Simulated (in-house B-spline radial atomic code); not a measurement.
# Cm³⁺: excited configurations

Aim: the energies of several excited configurations of Cm³⁺ above a reference configuration, each from its own self-consistent run.

Program: in-house B-spline radial atomic code version 1. Level of theory: scalar-relativistic (spin-free one-electron X2C) LC-wPBE, spin-polarised, spherical density, exact exchange averaged over the configuration, Fermi nucleus, basis-set limit. These are calculated values, not measurements, unless marked.

## 1. What is computed

* element: curium (Z = 96)
* charge: +3
* electrons: 93
* configuration: [Rn] 5f7
* Hamiltonian: scalar-relativistic (X2C)
* nucleus: Fermi, rms radius 5.815 fm

The outer shells:

[Rn] 5f7
```
[Rn] core
5f [↑ ][↑ ][↑ ][↑ ][↑ ][↑ ][↑ ]
```

Where spins are not typed, each open shell is filled with up spins first.

The run's settings:

```ini
Z = 96
electrons = 93.0
configuration = [Rn] 5f7
hamiltonian = x2c
method = lc_wpbe
spin_polarised = True
nucleus = fermi
rms_radius = 5.815319278795736
mass_number = 247
atomic_mass = 247.070352678
speed_of_light = 137.035999084
exact_exchange = averaged over the configuration
```

The reference is known from an earlier run: -31235.283639 hartree in all. Up to eight levels, counted from the top:

| orbital | occupation | energy (eV) | <r> (bohr) |
| --- | --- | --- | --- |
| 5p down | 3 | -276.62 | 0.6889 |
| 5d up | 5 | -151.69 | 0.8089 |
| 5d down | 5 | -147.05 | 0.8046 |
| 6s up | 1 | -86.826 | 1.347 |
| 6s down | 1 | -82.849 | 1.365 |
| 6p up | 3 | -55.641 | 1.629 |
| 6p down | 3 | -52.672 | 1.664 |
| 5f up | 7 | -36.962 | 1.183 |

## 2. Run with [Xe] 4f14 5d10 5f7 6s2 6p5 7f1

The settings differ from step 1 so:

```diff
@@ -2,3 +2,3 @@
 electrons = 93.0
-configuration = [Rn] 5f7
+configuration = [Xe] 4f14 5d10 5f7 6s2 6p5 7f1
 hamiltonian = x2c
```

Run with:

```
$ python run_scf.py task.json out
```

task.json lists these runs, among others, and the program works through them in turn.

The program writes no log. Results of the run, from its result record (rounded, main fields):

```text
{
  "status": "converged",
  "scf [iteration, energy, orbital gradient]": [
    [1, -31210.6671096, 1.7],
    [2, -31225.5203996, 0.625],
    [3, -31233.0196551, 0.165],
    [4, -31233.5402473, 0.0568],
    [5, -31233.6126185, 0.0196],
    [6, -31233.6217156, 0.00531],
    [7, -31233.6220388, 0.0019],
    [8, -31233.6221678, 0.000181],
    [9, -31233.6221689, 7.23e-06],
    [10, -31233.6221689, 1.8e-06],
    [11, -31233.6221689, 5.8e-07]
  ],
  "energy [hartree]": {"total": -31233.6221689, "kinetic": 39196.1457172, "nuclear": -81403.5475811, "coulomb": 11499.5818605, "exact_exchange": -20.1255032895, "xc": -505.676662295},
  "orbitals [hartree, bohr; first row names the columns]": [
    ["name", "occ", "eps", "<r>"],
    ["1s up", 1.0, -4709.1685, 0.011834],
    ["1s down", 1.0, -4709.1669, 0.011834],
    ["2s up", 1.0, -895.9642, 0.052632],
    ["2s down", 1.0, -895.96289, 0.052631],
    ["2p up", 3.0, -740.31824, 0.049728],
    ["2p down", 3.0, -740.31635, 0.049728],
    ["3s up", 1.0, -230.56187, 0.13793],
    ["3s down", 1.0, -230.52846, 0.13793],
    ["3p up", 3.0, -187.57134, 0.14253],
    ["3p down", 3.0, -187.53624, 0.14252],
    ["3d up", 5.0, -149.6478, 0.13107],
    ["3d down", 5.0, -149.62022, 0.13106],
    ["4s up", 1.0, -61.382588, 0.29873],
    ["4s down", 1.0, -61.361492, 0.29877],
    ["4p up", 3.0, -47.258523, 0.32201],
    ["4p down", 3.0, -47.241237, 0.32202],
    ["4d up", 5.0, -32.999818, 0.33517],
    ["4d down", 5.0, -32.980602, 0.33512],
    ["5s up", 1.0, -15.127656, 0.61552],
    ["5s down", 1.0, -15.024229, 0.61369],
    ["5p up", 3.0, -10.655799, 0.69156],
    ["5p down", 3.0, -10.521777, 0.68899],
    ["4f up", 7.0, -18.662725, 0.32784],
    ["4f down", 7.0, -18.631039, 0.32775],
    ["5d up", 5.0, -5.9388531, 0.80877],
    ["5d down", 5.0, -5.7577765, 0.80342],
    ["5f up", 7.0, -1.7123712, 1.1583],
    ["6s up", 1.0, -3.5431475, 1.3367],
    ["6s down", 1.0, -3.3454803, 1.3477],
    ["6p up", 3.0, -2.3735457, 1.5973],
    ["6p down", 2.0, -2.2247042, 1.6298],
    ["7f up", 1.0, -0.32195137, 7.9665]
  ],
  "sum_r [bohr^k]": {"-1": 897.6769, "1": 53.58099, "2": 117.5007},
  "energy_minus_base [hartree]": 1.66147005
}
```

It took 6.4 s on 1 thread, shared host.

energy_minus_base is the energy less that of the reference run.

## 3. Run with [Xe] 4f14 5d9 5f7 6s2 6p6 7s1

The settings differ from step 2 so:

```diff
@@ -2,3 +2,3 @@
 electrons = 93.0
-configuration = [Xe] 4f14 5d10 5f7 6s2 6p5 7f1
+configuration = [Xe] 4f14 5d9 5f7 6s2 6p6 7s1
 hamiltonian = x2c
```

Results of the run:

```text
{
  "status": "converged",
  "scf [iteration, energy, orbital gradient]": [
    [1, -31205.045114, 1.7],
    [2, -31221.33231, 0.691],
    [3, -31230.0732825, 0.191],
    [4, -31230.7248172, 0.0623],
    [5, -31230.8050764, 0.0209],
    [6, -31230.8151192, 0.00456],
    [7, -31230.8154224, 0.00177],
    [8, -31230.8155533, 0.000635],
    [9, -31230.8155592, 0.000109],
    [10, -31230.8155593, 1.05e-05],
    [11, -31230.8155593, 8.49e-07]
  ],
  "energy [hartree]": {"total": -31230.8155593, "kinetic": 39194.506775, "nuclear": -81395.1604167, "coulomb": 11495.4122462, "exact_exchange": -20.2241430293, "xc": -505.350020741},
  "orbitals [hartree, bohr; first row names the columns]": [
    ["name", "occ", "eps", "<r>"],
    ["1s up", 1.0, -4709.2691, 0.011834],
    ["1s down", 1.0, -4709.2683, 0.011834],
    ["2s up", 1.0, -896.08584, 0.052631],
    ["2s down", 1.0, -896.07576, 0.052631],
    ["2p up", 3.0, -740.43933, 0.049728],
    ["2p down", 3.0, -740.43066, 0.049727],
    ["3s up", 1.0, -230.65814, 0.13793],
    ["3s down", 1.0, -230.61925, 0.13792],
    ["3p up", 3.0, -187.66724, 0.14253],
    ["3p down", 3.0, -187.6263, 0.14251],
    ["3d up", 5.0, -149.74867, 0.13107],
    ["3d down", 5.0, -149.71287, 0.13105],
    ["4s up", 1.0, -61.467271, 0.2987],
    ["4s down", 1.0, -61.438166, 0.29875],
    ["4p up", 3.0, -47.341234, 0.32197],
    ["4p down", 3.0, -47.317098, 0.32198],
    ["4d up", 5.0, -33.082676, 0.33511],
    ["4d down", 5.0, -33.055261, 0.33505],
    ["5s up", 1.0, -15.187426, 0.61454],
    ["5s down", 1.0, -15.043259, 0.61234],
    ["5p up", 3.0, -10.699925, 0.68938],
    ["5p down", 3.0, -10.516063, 0.68659],
    ["4f up", 7.0, -18.744785, 0.32773],
    ["4f down", 7.0, -18.70325, 0.32756],
    ["5d up", 5.0, -5.9535395, 0.80246],
    ["5d down", 4.0, -5.7285528, 0.79932],
    ["5f up", 7.0, -1.6536616, 1.1213],
    ["6s up", 1.0, -3.4324555, 1.3206],
    ["6s down", 1.0, -3.2690269, 1.342],
    ["6p up", 3.0, -2.2374444, 1.5922],
    ["6p down", 3.0, -2.1153593, 1.6162],
    ["7s up", 1.0, -1.0534629, 2.9709]
  ],
  "sum_r [bohr^k]": {"-1": 897.5927, "1": 49.00832, "2": 56.42899},
  "energy_minus_base [hartree]": 4.46807968
}
```

Run time: 6.2 s. Hardware: 1 thread, shared host.

## 4. [Xe] 4f14 5d9 5f7 6s2 6p6 7p1

The settings differ from step 3 so:

```diff
@@ -2,3 +2,3 @@
 electrons = 93.0
-configuration = [Xe] 4f14 5d9 5f7 6s2 6p6 7s1
+configuration = [Xe] 4f14 5d9 5f7 6s2 6p6 7p1
 hamiltonian = x2c
```

Results of the run:

```text
{
  "status": "converged",
  "scf [iteration, energy, orbital gradient]": [
    [1, -31204.5482365, 1.7],
    [2, -31220.822338, 0.694],
    [3, -31229.7797297, 0.193],
    [4, -31230.4657752, 0.0624],
    [5, -31230.545594, 0.0214],
    [6, -31230.5561766, 0.00442],
    [7, -31230.5564216, 0.00167],
    [8, -31230.5565219, 0.000266],
    [9, -31230.5565232, 2.91e-05],
    [10, -31230.5565233, 4.39e-06],
    [11, -31230.5565233, 2.08e-07]
  ],
  "energy [hartree]": {"total": -31230.5565233, "kinetic": 39193.8940524, "nuclear": -81389.4265089, "coulomb": 11490.3829676, "exact_exchange": -20.0912278493, "xc": -505.315806504},
  "orbitals [hartree, bohr; first row names the columns]": [
    ["name", "occ", "eps", "<r>"],
    ["1s up", 1.0, -4709.3236, 0.011834],
    ["1s down", 1.0, -4709.3233, 0.011834],
    ["2s up", 1.0, -896.13921, 0.052631],
    ["2s down", 1.0, -896.12935, 0.052631],
    ["2p up", 3.0, -740.49265, 0.049728],
    ["2p down", 3.0, -740.48402, 0.049727],
    ["3s up", 1.0, -230.71131, 0.13793],
    ["3s down", 1.0, -230.67245, 0.13792],
    ["3p up", 3.0, -187.72041, 0.14253],
    ["3p down", 3.0, -187.67946, 0.14251],
    ["3d up", 5.0, -149.80183, 0.13107],
    ["3d down", 5.0, -149.76605, 0.13105],
    ["4s up", 1.0, -61.520501, 0.2987],
    ["4s down", 1.0, -61.491506, 0.29875],
    ["4p up", 3.0, -47.394416, 0.32197],
    ["4p down", 3.0, -47.370441, 0.32198],
    ["4d up", 5.0, -33.13583, 0.33511],
    ["4d down", 5.0, -33.108601, 0.33505],
    ["5s up", 1.0, -15.240673, 0.61455],
    ["5s down", 1.0, -15.096375, 0.61234],
    ["5p up", 3.0, -10.752999, 0.68935],
    ["5p down", 3.0, -10.56918, 0.68659],
    ["4f up", 7.0, -18.797933, 0.32773],
    ["4f down", 7.0, -18.756537, 0.32756],
    ["5d up", 5.0, -6.0065746, 0.80246],
    ["5d down", 4.0, -5.7817011, 0.79933],
    ["5f up", 7.0, -1.7058543, 1.1184],
    ["6s up", 1.0, -3.4843455, 1.3208],
    ["6s down", 1.0, -3.3222052, 1.3414],
    ["6p up", 3.0, -2.2845622, 1.5791],
    ["6p down", 3.0, -2.1673326, 1.6132],
    ["7p up", 1.0, -0.79987141, 3.7078]
  ],
  "sum_r [bohr^k]": {"-1": 897.5308, "1": 49.67656, "2": 61.54043},
  "energy_minus_base [hartree]": 4.72711571
}
```

Run time: 6.4 s. Hardware: 1 thread, shared host.

## 5. [Xe] 4f14 5d10 5f7 6s2 6p5 7d1

The settings differ from step 4 so:

```diff
@@ -2,3 +2,3 @@
 electrons = 93.0
-configuration = [Xe] 4f14 5d9 5f7 6s2 6p6 7p1
+configuration = [Xe] 4f14 5d10 5f7 6s2 6p5 7d1
 hamiltonian = x2c
```

Results of the run:

```text
{
  "status": "converged",
  "scf [iteration, energy, orbital gradient]": [
    [1, -31210.8337159, 1.7],
    [2, -31225.5131847, 0.629],
    [3, -31233.1988049, 0.168],
    [4, -31233.7609984, 0.0561],
    [5, -31233.8349167, 0.0204],
    [6, -31233.8425083, 0.00396],
    [7, -31233.8426204, 0.00154],
    [8, -31233.8426934, 0.000119],
    [9, -31233.8426937, 1.02e-05],
    [10, -31233.8426937, 1.77e-06],
    [11, -31233.8426937, 7.83e-08]
  ],
  "energy [hartree]": {"total": -31233.8426937, "kinetic": 39196.3639766, "nuclear": -81410.3170399, "coulomb": 11505.9433626, "exact_exchange": -20.1267941228, "xc": -505.706198886},
  "orbitals [hartree, bohr; first row names the columns]": [
    ["name", "occ", "eps", "<r>"],
    ["1s up", 1.0, -4709.0979, 0.011834],
    ["1s down", 1.0, -4709.0962, 0.011834],
    ["2s up", 1.0, -895.89385, 0.052632],
    ["2s down", 1.0, -895.89233, 0.052631],
    ["2p up", 3.0, -740.24782, 0.049728],
    ["2p down", 3.0, -740.24575, 0.049728],
    ["3s up", 1.0, -230.49255, 0.13793],
    ["3s down", 1.0, -230.45923, 0.13793],
    ["3p up", 3.0, -187.50203, 0.14253],
    ["3p down", 3.0, -187.46702, 0.14252],
    ["3d up", 5.0, -149.57843, 0.13107],
    ["3d down", 5.0, -149.55084, 0.13106],
    ["4s up", 1.0, -61.313526, 0.29873],
    ["4s down", 1.0, -61.292359, 0.29877],
    ["4p up", 3.0, -47.189471, 0.32201],
    ["4p down", 3.0, -47.172108, 0.32202],
    ["4d up", 5.0, -32.930786, 0.33517],
    ["4d down", 5.0, -32.911468, 0.33512],
    ["5s up", 1.0, -15.058988, 0.61552],
    ["5s down", 1.0, -14.955486, 0.6137],
    ["5p up", 3.0, -10.58701, 0.69155],
    ["5p down", 3.0, -10.453074, 0.68898],
    ["4f up", 7.0, -18.593766, 0.32784],
    ["4f down", 7.0, -18.562034, 0.32775],
    ["5d up", 5.0, -5.8698895, 0.80878],
    ["5d down", 5.0, -5.6889883, 0.8034],
    ["5f up", 7.0, -1.6442203, 1.1594],
    ["6s up", 1.0, -3.4756093, 1.3373],
    ["6s down", 1.0, -3.2765631, 1.3483],
    ["6p up", 3.0, -2.3077736, 1.5978],
    ["6p down", 2.0, -2.1570741, 1.6323],
    ["7d up", 1.0, -0.54335107, 5.0591]
  ],
  "sum_r [bohr^k]": {"-1": 897.7474, "1": 50.68955, "2": 73.90468},
  "energy_minus_base [hartree]": 1.44094524
}
```

It took 6.4 s on 1 thread, shared host.

## 6. Configuration [Xe] 4f14 5d9 5f7 6s2 6p6 6f1

The settings differ from step 5 so:

```diff
@@ -2,3 +2,3 @@
 electrons = 93.0
-configuration = [Xe] 4f14 5d10 5f7 6s2 6p5 7d1
+configuration = [Xe] 4f14 5d9 5f7 6s2 6p6 6f1
 hamiltonian = x2c
```

Results of the run:

```text
{
  "status": "converged",
  "scf [iteration, energy, orbital gradient]": [
    [1, -31204.0806032, 1.7],
    [2, -31219.8784621, 0.696],
    [3, -31228.2978471, 0.25],
    [4, -31229.947729, 0.087],
    [5, -31230.2226134, 0.0419],
    [6, -31230.2565774, 0.0109],
    [7, -31230.2593682, 0.00539],
    [8, -31230.260124, 0.00053],
    [9, -31230.2601315, 6.04e-05],
    [10, -31230.2601316, 5.21e-06],
    [11, -31230.2601316, 2.41e-07]
  ],
  "energy [hartree]": {"total": -31230.2601316, "kinetic": 39193.5121734, "nuclear": -81384.2763972, "coulomb": 11485.8804408, "exact_exchange": -20.0910993952, "xc": -505.285249157},
  "orbitals [hartree, bohr; first row names the columns]": [
    ["name", "occ", "eps", "<r>"],
    ["1s up", 1.0, -4709.3767, 0.011834],
    ["1s down", 1.0, -4709.3767, 0.011834],
    ["2s up", 1.0, -896.19013, 0.052631],
    ["2s down", 1.0, -896.18042, 0.052631],
    ["2p up", 3.0, -740.54366, 0.049728],
    ["2p down", 3.0, -740.53529, 0.049727],
    ["3s up", 1.0, -230.7605, 0.13793],
    ["3s down", 1.0, -230.72159, 0.13792],
    ["3p up", 3.0, -187.7696, 0.14253],
    ["3p down", 3.0, -187.7286, 0.14251],
    ["3d up", 5.0, -149.85102, 0.13107],
    ["3d down", 5.0, -149.81524, 0.13105],
    ["4s up", 1.0, -61.569412, 0.2987],
    ["4s down", 1.0, -61.540576, 0.29875],
    ["4p up", 3.0, -47.443298, 0.32197],
    ["4p down", 3.0, -47.419522, 0.32198],
    ["4d up", 5.0, -33.184657, 0.3351],
    ["4d down", 5.0, -33.157646, 0.33505],
    ["5s up", 1.0, -15.289078, 0.61455],
    ["5s down", 1.0, -15.144809, 0.61234],
    ["5p up", 3.0, -10.80157, 0.68936],
    ["5p down", 3.0, -10.617575, 0.6866],
    ["4f up", 7.0, -18.846664, 0.32773],
    ["4f down", 7.0, -18.805396, 0.32756],
    ["5d up", 5.0, -6.0551035, 0.80239],
    ["5d down", 4.0, -5.830193, 0.79934],
    ["5f up", 7.0, -1.7532344, 1.1166],
    ["6s up", 1.0, -3.5303725, 1.3205],
    ["6s down", 1.0, -3.3701684, 1.3405],
    ["6p up", 3.0, -2.3286771, 1.5765],
    ["6p down", 3.0, -2.2132626, 1.61],
    ["6f up", 1.0, -0.50311781, 4.5532]
  ],
  "sum_r [bohr^k]": {"-1": 897.4772, "1": 50.48987, "2": 69.30888},
  "energy_minus_base [hartree]": 5.02350736
}
```

It took 6.1 s on 1 thread, shared host.

## 7. Configuration [Rn] 5f6 7s1

The settings differ from step 6 so:

```diff
@@ -2,3 +2,3 @@
 electrons = 93.0
-configuration = [Xe] 4f14 5d9 5f7 6s2 6p6 6f1
+configuration = [Rn] 5f6 7s1
 hamiltonian = x2c
```

Results of the run:

```text
{
  "status": "converged",
  "scf [iteration, energy, orbital gradient]": [
    [1, -31214.354942, 1.7],
    [2, -31227.8228112, 0.588],
    [3, -31234.3384043, 0.161],
    [4, -31234.8237277, 0.0525],
    [5, -31234.8833193, 0.0193],
    [6, -31234.8908424, 0.00382],
    [7, -31234.8910546, 0.00159],
    [8, -31234.8911436, 0.000557],
    [9, -31234.8911483, 9.48e-05],
    [10, -31234.8911484, 8.7e-06],
    [11, -31234.8911484, 7.87e-07]
  ],
  "energy [hartree]": {"total": -31234.8911484, "kinetic": 39198.6411258, "nuclear": -81414.3871048, "coulomb": 11506.5274525, "exact_exchange": -20.2416967192, "xc": -505.430925108},
  "orbitals [hartree, bohr; first row names the columns]": [
    ["name", "occ", "eps", "<r>"],
    ["1s up", 1.0, -4709.065, 0.011834],
    ["1s down", 1.0, -4709.0642, 0.011834],
    ["2s up", 1.0, -895.88557, 0.052632],
    ["2s down", 1.0, -895.88474, 0.052632],
    ["2p up", 3.0, -740.23793, 0.049729],
    ["2p down", 3.0, -740.23717, 0.049729],
    ["3s up", 1.0, -230.50243, 0.13794],
    ["3s down", 1.0, -230.47344, 0.13793],
    ["3p up", 3.0, -187.51167, 0.14253],
    ["3p down", 3.0, -187.48131, 0.14252],
    ["3d up", 5.0, -149.58819, 0.13107],
    ["3d down", 5.0, -149.56444, 0.13106],
    ["4s up", 1.0, -61.32129, 0.29873],
    ["4s down", 1.0, -61.30361, 0.29876],
    ["4p up", 3.0, -47.196889, 0.32201],
    ["4p down", 3.0, -47.182583, 0.32202],
    ["4d up", 5.0, -32.938169, 0.33516],
    ["4d down", 5.0, -32.922243, 0.33512],
    ["5s up", 1.0, -15.058125, 0.61511],
    ["5s down", 1.0, -14.968958, 0.61347],
    ["5p up", 3.0, -10.579607, 0.69063],
    ["5p down", 3.0, -10.4628, 0.68829],
    ["4f up", 7.0, -18.602447, 0.32781],
    ["4f down", 7.0, -18.575516, 0.32773],
    ["5d up", 5.0, -5.8475063, 0.8057],
    ["5d down", 5.0, -5.691702, 0.80205],
    ["6s up", 1.0, -3.3958682, 1.3285],
    ["6s down", 1.0, -3.2630147, 1.3443],
    ["6p up", 3.0, -2.2160958, 1.6031],
    ["6p down", 3.0, -2.112497, 1.6193],
    ["5f up", 6.0, -1.5891743, 1.1425],
    ["7s up", 1.0, -1.0495007, 2.9821]
  ],
  "sum_r [bohr^k]": {"-1": 897.792, "1": 48.92019, "2": 56.36009},
  "energy_minus_base [hartree]": 0.392490587
}
```

It took 6.2 s on 1 thread, shared host.

Radial density 4πr²n(r) and radial functions P(r) = rR(r):

| r (bohr) | 4πr²n | 5f up | 7s up |
| --- | --- | --- | --- |
| 0.00165 | 75.49 | 0.0000 | 0.0610 |
| 0.00262 | 108.1 | 0.0000 | 0.0709 |
| 0.00416 | 139.0 | 0.0000 | 0.0755 |
| 0.00659 | 152.4 | 0.0000 | 0.0675 |
| 0.0104 | 138.0 | 0.0002 | 0.0377 |
| 0.0165 | 122.4 | 0.0011 | -0.0192 |
| 0.0262 | 158.3 | 0.0052 | -0.0818 |
| 0.0416 | 190.4 | 0.0225 | -0.0823 |
| 0.0659 | 150.7 | 0.0820 | 0.0353 |
| 0.104 | 183.0 | 0.2318 | 0.1302 |
| 0.165 | 129.7 | 0.4570 | -0.0478 |
| 0.262 | 135.2 | 0.4771 | -0.1582 |
| 0.416 | 70.01 | -0.0616 | 0.1931 |
| 0.659 | 43.60 | -0.8159 | 0.0669 |
| 1.04 | 21.22 | -0.9822 | -0.3864 |
| 1.65 | 8.556 | -0.5769 | 0.1047 |
| 2.62 | 1.441 | -0.1760 | 0.6960 |
| 4.16 | 0.1732 | -0.0220 | 0.4026 |
| 6.59 | 0.002640 | -0.0007 | 0.0513 |
| 10.4 | 6.244e-07 | 0.0000 | 0.0008 |

Clear maxima of the radial density (full grid of the record): 0.0066, 0.042, 0.10, 0.26 bohr.

X-ray form factor of the spherical density:

| sinθ/λ (1/Å) | f (electrons) |
| --- | --- |
| 0 | 93.000 |
| 0.1 | 89.223 |
| 0.2 | 80.915 |
| 0.3 | 72.046 |
| 0.4 | 64.239 |
| 0.6 | 52.425 |
| 0.8 | 43.900 |
| 1 | 37.397 |
| 1.4 | 28.036 |
| 1.8 | 21.409 |
| 2.5 | 15.039 |
| 4 | 9.556 |
| 6 | 5.480 |

## 8. Energies above the reference

| net move | configuration | 2|M_S|+1 | energy above the reference (eV) | largest <r> (bohr) |
| --- | --- | --- | --- | --- |
| 5f → 7s | [Rn] 5f6 7s1 | 8 | 10.680 | 2.98 |
| 6p → 7d | [Xe] 4f14 5d10 5f7 6s2 6p5 7d1 | 10 | 39.210 | 5.06 |
| 6p → 7f | [Xe] 4f14 5d10 5f7 6s2 6p5 7f1 | 10 | 45.211 | 7.97 |
| 5d → 7s | [Xe] 4f14 5d9 5f7 6s2 6p6 7s1 | 10 | 121.58 | 2.97 |
| 5d → 7p | [Xe] 4f14 5d9 5f7 6s2 6p6 7p1 | 10 | 128.63 | 3.71 |
| 5d → 6f | [Xe] 4f14 5d9 5f7 6s2 6p6 6f1 | 10 | 136.70 | 4.55 |

**Reading.** The energies run from 10.680 eV (5f → 7s) to 136.70 eV (5d → 6f). 3 of them lie more than 60 % above minus the reference's highest level (36.962 eV), in the range where a state can decay by emitting an electron. The reference has 2|M_S|+1 = 8; 5 of the configurations differ from it in spin. These are spherical averages at the typed spins, not spectroscopic levels.
